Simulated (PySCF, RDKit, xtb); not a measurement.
# C2H3In: from the formula to a structure, part 2 of 3

Task: start from the formula C2H3In, draw up candidate structures, narrow them down in stages, and characterise the one that lies lowest at 400 K.

xtb, the unnamed code and PySCF; isolated molecules. Earlier steps stand in the parts before.

## (6) Refinement at PBE0-D3(BJ)/def2-SVP

3 candidates are relaxed at PBE0-D3(BJ)/def2-SVP (chosen among the lowest in one piece). The first, c986:

Contents of mol.xyz:

```xyz
6
C2H3In
C      0.844893     0.159800    -0.109789
C      0.069351    -0.910695     0.079279
In     0.942723     1.407435     1.828113
H     -0.410614    -1.090288     1.046978
H      1.268979     0.230644    -1.119200
H     -0.151653    -1.671805    -0.666961
```

Contents of input.py:

```python
from pyscf import gto, dft
from pyscf.geomopt.geometric_solver import kernel as optimise

mol = gto.M(
    atom='mol.xyz',
    max_memory=3720,
    basis='def2-svp',
    charge=0,
    verbose=3,
    ecp={'In': 'def2-svp'},
    spin=0,
)

ks = dft.RKS(mol)
ks.xc = 'pbe0'
ks = ks.density_fit(auxbasis='def2-universal-jkfit')
ks.grids.level = 3
ks.conv_tol = 1e-09
ks.max_cycle = 100
ks.disp = 'd3bj'
converged, mol_eq = optimise(ks, maxsteps=120, convergence_set='GAU')
print('converged:', converged)
print(mol_eq.tostring())

ks.reset(mol_eq)
mol = mol_eq
ks.kernel()
if not ks.converged:
    ks = ks.newton().run(ks.mo_coeff, ks.mo_occ)
etot = ks.e_tot
print('Final energy', etot)
```

Run with:

```
$ OMP_NUM_THREADS=2 python input.py
```

Output:

```text
#|     Arguments passed to driver run_optimizer():      |#
convergence_set           GAU
maxiter                   120
----------------------------------------------------------
Custom engine selected.
Bonds will be generated from interatomic distances less than 1.20 times sum of covalent radii
18 internal coordinates being used (instead of 18 Cartesians)
Internal coordinate system (atoms numbered from 1):
Distance 1-2
Distance 1-3
Distance 1-5
Distance 2-4
Distance 2-6
Angle 2-1-5
Angle 3-1-5
Angle 1-2-6
Angle 4-2-6
Out-of-Plane 1-2-3-5
Out-of-Plane 2-1-4-6
Dihedral 3-1-2-4
Dihedral 3-1-2-6
Dihedral 5-1-2-4
Dihedral 5-1-2-6
Translation-X 1-6
Translation-Y 1-6
Translation-Z 1-6
Rotation-A 1-6
Rotation-B 1-6
Rotation-C 1-6
> ===== Optimization Info: ====
> Job type: Energy minimization
> Maximum number of optimization cycles: 120
> Initial / maximum trust radius (Angstrom): 0.100 / 0.300
> Convergence Criteria:
> Will converge when all 5 criteria are reached:
>  |Delta-E| < 1.00e-06
>  RMS-Grad  < 3.00e-04
>  Max-Grad  < 4.50e-04
>  RMS-Disp  < 1.20e-03
>  Max-Disp  < 1.80e-03
> === End Optimization Info ===

Geometry optimization cycle 1
Cartesian coordinates (Angstrom)
 Atom        New coordinates             dX        dY        dZ
   C   0.844893   0.159800  -0.109789    0.000000  0.000000  0.000000
   C   0.069351  -0.910695   0.079279    0.000000  0.000000  0.000000
  In   0.942723   1.407435   1.828113    0.000000  0.000000  0.000000
   H  -0.410614  -1.090288   1.046978    0.000000  0.000000  0.000000
   H   1.268979   0.230644  -1.119200    0.000000  0.000000  0.000000
   H  -0.151653  -1.671805  -0.666961    0.000000  0.000000  0.000000

WARN: Mole.unit (angstrom) is changed to Bohr

converged SCF energy = -267.95375658691
--------------- DFRKS_Scanner gradients ---------------
         x                y                z
0 C    -0.0036376069    -0.0072174012    -0.0028762711
1 C     0.0028138039    -0.0001481402    -0.0079974792
2 In    -0.0004008096     0.0045541860     0.0090946465
3 H     0.0040913341     0.0031874449    -0.0052982257
4 H    -0.0037304728    -0.0051920742     0.0007853079
5 H     0.0008542385     0.0048105781     0.0062963758
----------------------------------------------
cycle 1: E = -267.953756587  dE = -267.954  norm(grad) = 0.0202259
Step    0 : Gradient = 8.257e-03/1.018e-02 (rms/max) Energy = -267.9537565869
Hessian Eigenvalues: 2.30000e-02 2.75066e-02 2.78357e-02 ... 3.42393e-01 3.49773e-01 5.82587e-01

Geometry optimization cycle 2
Cartesian coordinates (Angstrom)
 Atom        New coordinates             dX        dY        dZ
   C   0.847595   0.168961  -0.100555    0.002702  0.009161  0.009234
   C   0.062609  -0.904054   0.110005   -0.006742  0.006641  0.030726
  In   0.960191   1.397913   1.764713    0.017468 -0.009522 -0.063400
   H  -0.451039  -1.145154   1.059164   -0.040425 -0.054866  0.012186
   H   1.285358   0.262457  -1.106510    0.016379  0.031813  0.012690
   H  -0.140430  -1.654688  -0.668674    0.011223  0.017117 -0.001713
converged SCF energy = -267.95465672515
--------------- DFRKS_Scanner gradients ---------------
         x                y                z
0 C     0.0034295841     0.0035504056    -0.0029426172
1 C    -0.0004179688     0.0027868005     0.0060636817
2 In    -0.0007591894    -0.0018361295    -0.0012149550
3 H    -0.0026284158    -0.0045112067    -0.0009227044
4 H     0.0001364441    -0.0006238332    -0.0014493166
5 H     0.0002397408     0.0006350835     0.0004708142
----------------------------------------------
cycle 2: E = -267.954656725  dE = -0.000900138  norm(grad) = 0.0106987
Step    1 : Displace = 4.524e-02/6.942e-02 (rms/max) Trust = 1.000e-01 (=) Grad = 4.368e-03/6.686e-03 (rms/max) E (change) = -267.9546567252 (-9.001e-04) Quality = 0.613
Hessian Eigenvalues: 2.29999e-02 2.75066e-02 2.78354e-02 ... 3.45099e-01 3.58864e-01 6.02112e-01

Geometry optimization cycle 3
Cartesian coordinates (Angstrom)
 Atom        New coordinates             dX        dY        dZ
   C   0.839318   0.162546  -0.089533   -0.008277 -0.006415  0.011021
   C   0.059588  -0.920084   0.089945   -0.003022 -0.016030 -0.020060
  In   0.961807   1.399604   1.763657    0.001616  0.001691 -0.001056
   H  -0.430416  -1.111423   1.063556    0.020624  0.033731  0.004392
   H   1.287115   0.275482  -1.088365    0.001757  0.013025  0.018144
   H  -0.153006  -1.680668  -0.681398   -0.012575 -0.025979 -0.012724
converged SCF energy = -267.954982792954
--------------- DFRKS_Scanner gradients ---------------
         x                y                z
0 C     0.0021887679     0.0056317958     0.0040244398
1 C    -0.0004963132    -0.0019224902    -0.0019700685
2 In    -0.0005810350    -0.0020355638    -0.0020474855
3 H     0.0001841456     0.0015145138     0.0021555566
4 H    -0.0006131655    -0.0011819597    -0.0004241174
5 H    -0.0006785505    -0.0020039056    -0.0017384238
----------------------------------------------
cycle 3: E = -267.954982793  dE = -0.000326068  norm(grad) = 0.00925343
Step    2 : Displace = 2.577e-02/3.962e-02 (rms/max) Trust = 1.000e-01 (=) Grad = 3.778e-03/7.260e-03 (rms/max) E (change) = -267.9549827930 (-3.261e-04) Quality = 0.666
Hessian Eigenvalues: 2.30000e-02 2.75066e-02 2.78356e-02 ... 3.42698e-01 4.28876e-01 5.82728e-01

Geometry optimization cycle 4
Cartesian coordinates (Angstrom)
 Atom        New coordinates             dX        dY        dZ
   C   0.834281   0.158282  -0.083496   -0.005036 -0.004264  0.006037
   C   0.056618  -0.923553   0.091305   -0.002969 -0.003470  0.001360
  In   0.980978   1.430842   1.767902    0.019171  0.031238  0.004245
   H  -0.443123  -1.136978   1.052395   -0.012708 -0.025556 -0.011161
   H   1.281409   0.270422  -1.082192   -0.005707 -0.005060  0.006174
   H  -0.145965  -1.673693  -0.688082    0.007041  0.006975 -0.006684
converged SCF energy = -267.955138837856
--------------- DFRKS_Scanner gradients ---------------
         x                y                z
0 C     0.0010886238     0.0016512638     0.0000057311
1 C     0.0003259169    -0.0002002302    -0.0012207562
2 In    -0.0002818334     0.0000791158     0.0008745563
3 H    -0.0000767824     0.0001104074     0.0003985939
4 H    -0.0008632573    -0.0013867613    -0.0001334780
5 H    -0.0001840521    -0.0002503865     0.0000648965
----------------------------------------------
cycle 4: E = -267.955138838  dE = -0.000156045  norm(grad) = 0.00305987
Step    3 : Displace = 2.098e-02/3.718e-02 (rms/max) Trust = 1.000e-01 (=) Grad = 1.249e-03/1.978e-03 (rms/max) E (change) = -267.9551388379 (-1.560e-04) Quality = 1.072
Hessian Eigenvalues: 2.30000e-02 2.75066e-02 2.78356e-02 ... 3.44288e-01 3.88770e-01 5.83747e-01

Geometry optimization cycle 5
Cartesian coordinates (Angstrom)
 Atom        New coordinates             dX        dY        dZ
   C   0.829242   0.154780  -0.076209   -0.005040 -0.003502  0.007288
   C   0.052900  -0.928169   0.092740   -0.003719 -0.004616  0.001435
  In   0.994114   1.445043   1.758684    0.013136  0.014201 -0.009219
   H  -0.450857  -1.150892   1.048433   -0.007734 -0.013914 -0.003962
   H   1.281606   0.276637  -1.071924    0.000198  0.006215  0.010268
   H  -0.143433  -1.672341  -0.693215    0.002532  0.001352 -0.005133
converged SCF energy = -267.955190934887
--------------- DFRKS_Scanner gradients ---------------
         x                y                z
0 C     0.0005392943     0.0006907045    -0.0002151251
1 C     0.0002028363     0.0002209926    -0.0001607458
2 In    -0.0001868375    -0.0000809390     0.0003373472
3 H    -0.0001308010    -0.0002518146    -0.0000880753
4 H    -0.0004098962    -0.0007096493    -0.0001495895
5 H    -0.0000033664     0.0001304522     0.0002563698
----------------------------------------------
cycle 5: E = -267.955190935  dE = -5.2097e-05  norm(grad) = 0.00139653
Step    4 : Displace = 1.313e-02/2.145e-02 (rms/max) Trust = 1.414e-01 (+) Grad = 5.701e-04/9.023e-04 (rms/max) E (change) = -267.9551909349 (-5.210e-05) Quality = 1.467
Hessian Eigenvalues: 2.30000e-02 2.75066e-02 2.78357e-02 ... 3.43715e-01 4.58118e-01 5.83670e-01

Geometry optimization cycle 6
Cartesian coordinates (Angstrom)
 Atom        New coordinates             dX        dY        dZ
   C   0.821854   0.149751  -0.065413   -0.007387 -0.005029  0.010796
   C   0.047671  -0.936106   0.092026   -0.005229 -0.007937 -0.000714
  In   1.011795   1.465246   1.748771    0.017681  0.020203 -0.009912
   H  -0.458848  -1.165332   1.043879   -0.007991 -0.014440 -0.004554
   H   1.281499   0.285466  -1.056524   -0.000107  0.008829  0.015400
   H  -0.141970  -1.674043  -0.701690    0.001463 -0.001702 -0.008475
converged SCF energy = -267.955217205195
--------------- DFRKS_Scanner gradients ---------------
         x                y                z
0 C     0.0000306916    -0.0000643814    -0.0001893459
1 C    -0.0000310944     0.0000468619     0.0001671000
2 In    -0.0000142062     0.0000038275     0.0000251016
3 H    -0.0000166935    -0.0000806916    -0.0000948085
4 H     0.0000008815    -0.0000000176     0.0000028795
5 H     0.0000400521     0.0000849034     0.0000597528
----------------------------------------------
cycle 6: E = -267.955217205  dE = -2.62703e-05  norm(grad) = 0.00031787
Step    5 : Displace = 1.727e-02/2.884e-02 (rms/max) Trust = 2.000e-01 (+) Grad = 1.298e-04/2.023e-04 (rms/max) E (change) = -267.9552172052 (-2.627e-05) Quality = 1.047
Hessian Eigenvalues: 2.30000e-02 2.75065e-02 2.78357e-02 ... 3.43687e-01 4.49773e-01 5.83760e-01

Geometry optimization cycle 7
Cartesian coordinates (Angstrom)
 Atom        New coordinates             dX        dY        dZ
   C   0.821247   0.149616  -0.064115   -0.000607 -0.000135  0.001298
   C   0.047251  -0.936592   0.091923   -0.000420 -0.000486 -0.000103
  In   1.013003   1.466560   1.748650    0.001208  0.001314 -0.000121
   H  -0.459246  -1.165807   1.043856   -0.000398 -0.000475 -0.000022
   H   1.281266   0.286099  -1.055002   -0.000233  0.000633  0.001521
   H  -0.142197  -1.674263  -0.702255   -0.000227 -0.000220 -0.000565
converged SCF energy = -267.955217473855
--------------- DFRKS_Scanner gradients ---------------
         x                y                z
0 C    -0.0000005285    -0.0000162991    -0.0000259887
1 C     0.0000030345     0.0000096180     0.0000142613
2 In    -0.0000027347     0.0000009443    -0.0000102719
3 H    -0.0000003281    -0.0000090717    -0.0000125103
4 H    -0.0000002716    -0.0000024253     0.0000039451
5 H     0.0000101247     0.0000070356     0.0000007846
----------------------------------------------
cycle 7: E = -267.955217474  dE = -2.6866e-07  norm(grad) = 4.21116e-05
Step    6 : Displace = 1.177e-03/1.907e-03 (rms/max) Trust = 2.828e-01 (+) Grad = 1.719e-05/3.068e-05 (rms/max) E (change) = -267.9552174739 (-2.687e-07) Quality = 0.923
Hessian Eigenvalues: 2.29998e-02 2.75061e-02 2.78354e-02 ... 3.43643e-01 4.23960e-01 5.85102e-01

Geometry optimization cycle 8
Cartesian coordinates (Angstrom)
 Atom        New coordinates             dX        dY        dZ
   C   0.821136   0.149737  -0.063669   -0.000112  0.000121  0.000446
   C   0.047083  -0.936479   0.092175   -0.000168  0.000113  0.000252
  In   1.013074   1.466512   1.749209    0.000071 -0.000048  0.000559
   H  -0.459356  -1.165640   1.044166   -0.000110  0.000168  0.000310
   H   1.281172   0.286355  -1.054553   -0.000094  0.000256  0.000449
   H  -0.142484  -1.674111  -0.702038   -0.000286  0.000153  0.000217
converged SCF energy = -267.955217475532
--------------- DFRKS_Scanner gradients ---------------
         x                y                z
0 C     0.0000016617     0.0000029562     0.0000027860
1 C    -0.0000006244    -0.0000102106    -0.0000099838
2 In    -0.0000018394     0.0000031110    -0.0000086372
3 H     0.0000029112     0.0000037101     0.0000001249
4 H     0.0000037489    -0.0000020294    -0.0000072735
5 H     0.0000033842    -0.0000077129    -0.0000068421
----------------------------------------------
cycle 8: E = -267.955217476  dE = -1.67671e-09  norm(grad) = 2.28547e-05
Step    7 : Displace = 7.799e-05/1.218e-04 (rms/max) Trust = 3.000e-01 (+) Grad = 9.330e-06/1.429e-05 (rms/max) E (change) = -267.9552174755 (-1.677e-09) Quality = 0.084
Hessian Eigenvalues: 2.29998e-02 2.75061e-02 2.78354e-02 ... 3.43643e-01 4.23960e-01 5.85102e-01
Converged! =D

converged: True
C           0.82113550        0.14973727       -0.06366884
C           0.04708312       -0.93647888        0.09217547
In          1.01307408        1.46651174        1.74920941
H          -0.45935637       -1.16563962        1.04416604
H           1.28117231        0.28635540       -1.05455341
H          -0.14248357       -1.67411078       -0.70203843
converged SCF energy = -267.955217475572
Final energy -267.9552174755721
```

Run time: 17 s. Hardware: 2 threads of Intel Xeon 6975P-C (Granite Rapids), shared host; peak memory 0.72 GiB.

Energy change by step (eV): 0.0000, -0.0245, -0.0334, -0.0376, -0.0390, -0.0397, -0.0398, -0.0398.

After the run. Bond lengths: C1–C2 1.343 Å, C1–In3 2.249 Å, C2–H4 1.102 Å, C1–H5 1.101 Å, C2–H6 1.100 Å. Angles: C2–C1–In3 115.4°, C1–C2–H4 122.2°, C1–C2–H6 123.9°, C2–C1–H5 116.5°, In3–C1–H5 128.1°, H4–C2–H6 113.9°.

## (7) After refinement

```
label     spin  r2SCAN-D4/def2-SVP (kcal/mol)  PBE0-D3(BJ)/def2-SVP, relaxed (kcal/mol)  time                  note
 c986  singlet                            0.0                                       0.0  17 s                      
 c268  singlet                           39.7                                       0.0  55 s  same minimum as c986
c553a  singlet                           42.5                                      45.2  15 s
```

c986: Bond lengths: C1–C2 1.343 Å, C1–In3 2.249 Å, C2–H4 1.102 Å, C1–H5 1.101 Å, C2–H6 1.100 Å. Angles: C2–C1–In3 115.4°, C1–C2–H4 122.2°, C1–C2–H6 123.9°, C2–C1–H5 116.5°, In3–C1–H5 128.1°, H4–C2–H6 113.9°.

c268: Bond lengths: C1–C2 1.343 Å, C1–In3 2.249 Å, C1–H4 1.101 Å, C2–H5 1.100 Å, C2–H6 1.102 Å. Angles: C2–C1–In3 115.4°, C1–C2–H5 123.9°, C1–C2–H6 122.2°, C2–C1–H4 116.5°, In3–C1–H4 128.1°, H5–C2–H6 113.9°.

c553a: Bond lengths: C1–C2 1.221 Å, C1–In3 2.110 Å, C2–H4 1.076 Å, In3–H5 1.721 Å, In3–H6 1.721 Å. Angles: C2–C1–In3 179.7°, C1–C2–H4 179.9°, C1–In3–H5 116.9°, C1–In3–H6 117.0°, H5–In3–H6 126.1°.

## (8) Vibrations and thermal terms

The lowest few go on as finalists. In this search the thermal terms come from GFN2-xTB at its own nearest minimum. The first, c986:

Contents of start.xyz:

```xyz
6
c986
C      0.821136     0.149737    -0.063669
C      0.047083    -0.936479     0.092175
In     1.013074     1.466512     1.749209
H     -0.459356    -1.165640     1.044166
H      1.281172     0.286355    -1.054553
H     -0.142484    -1.674111    -0.702038
```

Run with:

```
$ xtb start.xyz --gfn 2 --ohess tight
```

Output, shortened:

```text
[...]
         ::                     SUMMARY                     ::
         :::::::::::::::::::::::::::::::::::::::::::::::::::::
         :: total energy              -6.971158185446 Eh    ::
         :: gradient norm              0.000197755611 Eh/a0 ::
         :: HOMO-LUMO gap              3.286926750964 eV    ::
         ::.................................................::
         :: SCC energy                -7.069933079406 Eh    ::
         :: -> isotropic ES            0.013110718106 Eh    ::
         :: -> anisotropic ES          0.005591441309 Eh    ::
         :: -> anisotropic XC          0.004943793189 Eh    ::
         :: -> dispersion             -0.003151239211 Eh    ::
         :: repulsion energy           0.098774893960 Eh    ::
         :: add. restraining           0.000000000000 Eh    ::
         :: total charge               0.000000000000 e     ::
         :::::::::::::::::::::::::::::::::::::::::::::::::::::
[...]
          | TOTAL ENERGY               -6.971158185453 Eh   |
          | TOTAL ENTHALPY             -6.927861651965 Eh   |
          | TOTAL FREE ENERGY          -6.961825591804 Eh   |
          | GRADIENT NORM               0.000197740869 Eh/α |
[...]
```

## (9) Thermal terms of the finalists

As xtb prints them, at 298.15 K, with its own treatment of low modes (the shares below are weighted at 400 K all the same):

| label | SMILES | spin | lowest mode (cm⁻¹) | zero-point (kcal/mol) | G − E (kcal/mol) |
| --- | --- | --- | --- | --- | --- |
| c986 | C=[CH][In] | singlet | 94 | 23.8 | 5.9 |
| c553a | C#[C][InH2] | singlet | 145 | 17.1 | -0.4 |

## (10) The final energy

Each finalist gets a single point at CCSD(T)/def2-SVP + MP2/def2-TZVPP - MP2/def2-SVP.

c986, CCSD(T)/def2-SVP:

Contents of job.py:

```python
from pyscf import gto, scf, cc

system = gto.M(
    atom=[
    ('C', (0.821136, 0.149737, -0.063669)),
    ('C', (0.047083, -0.936479, 0.092175)),
    ('In', (1.013074, 1.466512, 1.749209)),
    ('H', (-0.459356, -1.165640, 1.044166)),
    ('H', (1.281172, 0.286355, -1.054553)),
    ('H', (-0.142484, -1.674111, -0.702038)),
],
    max_memory=3720,
    charge=0,
    basis='def2-svp',
    verbose=3,
    ecp={'In': 'def2-svp'},
)

mf = scf.RHF(system)
mf.max_cycle = 100
mf.conv_tol = 1e-09
mf.kernel()
if not mf.converged:
    mf = mf.newton().run(mf.mo_coeff, mf.mo_occ)

mycc = cc.CCSD(mf, frozen=6)
mycc.kernel()
e_t = mycc.ccsd_t()
e_final = mycc.e_tot + e_t
print(f'total energy: {e_final:.8f} hartree')
```

Run with:

```
$ OMP_NUM_THREADS=2 python job.py
```

Output:

```text
converged SCF energy = -266.596362253029
E(CCSD) = -266.9653210058161  E_corr = -0.3689587527872927
CCSD(T) correction = -0.0144667836850958
total energy: -266.97978779 hartree
```

Wall time 3.3 s (2 threads of Intel Xeon 6975P-C (Granite Rapids), shared host); peak memory 0.25 GiB.

## (11) c986 at MP2/def2-TZVPP

Contents of job.py:

```python
from pyscf import gto, mp

mol = gto.M(
    atom=[
    ('C', (0.821136, 0.149737, -0.063669)),
    ('C', (0.047083, -0.936479, 0.092175)),
    ('In', (1.013074, 1.466512, 1.749209)),
    ('H', (-0.459356, -1.165640, 1.044166)),
    ('H', (1.281172, 0.286355, -1.054553)),
    ('H', (-0.142484, -1.674111, -0.702038)),
],
    basis='def2-tzvpp',
    verbose=3,
    ecp={'In': 'def2-svp'},
    max_memory=3720,
)

myscf = mol.RHF()
myscf.conv_tol = 1e-09
myscf.max_cycle = 100
myscf.kernel()
if not myscf.converged:
    myscf = myscf.newton().run(myscf.mo_coeff, myscf.mo_occ)

pt = mp.MP2(myscf, frozen=6).run()
e_tot = pt.e_tot
print('Final energy', e_tot)
```

Run with:

```
$ OMP_NUM_THREADS=2 python job.py
```

Output:

```text
converged SCF energy = -266.688293090644
E(RMP2) = -267.282801840462  E_corr = -0.594508749817704
E(SCS-RMP2) = -267.257618758986  E_corr = -0.569325668341927
Final energy -267.28280184046196
```

It took 3.6 s on 2 threads of Intel Xeon 6975P-C (Granite Rapids), shared host; peak memory 0.82 GiB.

## (12) c553a at CCSD(T)/def2-SVP

Contents of run.py:

```python
# C#[C][InH2]
from pyscf import gto, cc

mol = gto.Mole()
mol.atom = [
    ('C', (-2.410518, -2.230745, -3.223148)),
    ('C', (-2.322568, -3.230710, -3.918436)),
    ('In', (-2.558083, -0.509056, -2.011909)),
    ('H', (-2.245688, -4.111696, -4.531842)),
    ('H', (-2.193798, -0.699326, -0.340277)),
    ('H', (-3.031703, 0.953094, -2.787205)),
]
mol.basis = 'def2-svp'
mol.max_memory = 3720
mol.ecp = {'In': 'def2-svp'}
mol.verbose = 3
mol.build()

mf = mol.RHF()
mf.conv_tol = 1e-09
mf.max_cycle = 100
mf.kernel()
if not mf.converged:
    mf = mf.newton().run(mf.mo_coeff, mf.mo_occ)

mycc = cc.CCSD(mf, frozen=6)
mycc.kernel()
e_t = mycc.ccsd_t()
e_final = mycc.e_tot + e_t
print(f'total energy: {e_final:.8f} hartree')
```

Run with:

```
$ OMP_NUM_THREADS=2 python run.py
```

Output:

```text
converged SCF energy = -266.535064582332
E(CCSD) = -266.9032422216046  E_corr = -0.3681776392729338
CCSD(T) correction = -0.0155506510578651
total energy: -266.91879287 hartree
```

Wall time 2.9 s (2 threads of Intel Xeon 6975P-C (Granite Rapids), shared host); peak memory 0.26 GiB.

## (13) The ranking

Energies in kcal/mol from c986; G adds the thermal terms to the CCSD(T)/def2-SVP + MP2/def2-TZVPP - MP2/def2-SVP energy. The columns left of the relaxed level are at the tight-binding geometries.

```csv
label,SMILES,spin,GFN2-xTB,HF/STO-3G,r2SCAN-D4/def2-SVP,PBE0-D3(BJ)/def2-SVP,HF/def2-SVP,MP2/def2-SVP,CCSD(T)/def2-SVP + MP2/def2-TZVPP - MP2/def2-SVP,G,share at equilibrium,T1
c986,C=[CH][In],singlet,0.0,0.0,0.0,0.0,0.0,0.0,0.0,0.0,100.0 %,0.011
c553a,C#[C][InH2],singlet,49.5,-9.5,42.5,45.2,38.5,34.2,40.4,34.2,< 0.1 %,0.012
```

Lowest found: c986, `C=[CH][In]`, a singlet. Bond lengths: C1–C2 1.343 Å, C1–In3 2.249 Å, C2–H4 1.102 Å, C1–H5 1.101 Å, C2–H6 1.100 Å. Angles: C2–C1–In3 115.4°, C1–C2–H4 122.2°, C1–C2–H6 123.9°, C2–C1–H5 116.5°, In3–C1–H5 128.1°, H4–C2–H6 113.9°.

```xyz
6

C     0.8211    0.1497   -0.0637
C     0.0471   -0.9365    0.0922
In    1.0131    1.4665    1.7492
H    -0.4594   -1.1656    1.0442
H     1.2812    0.2864   -1.0546
H    -0.1425   -1.6741   -0.7020
```

[end of part 2 of 3]
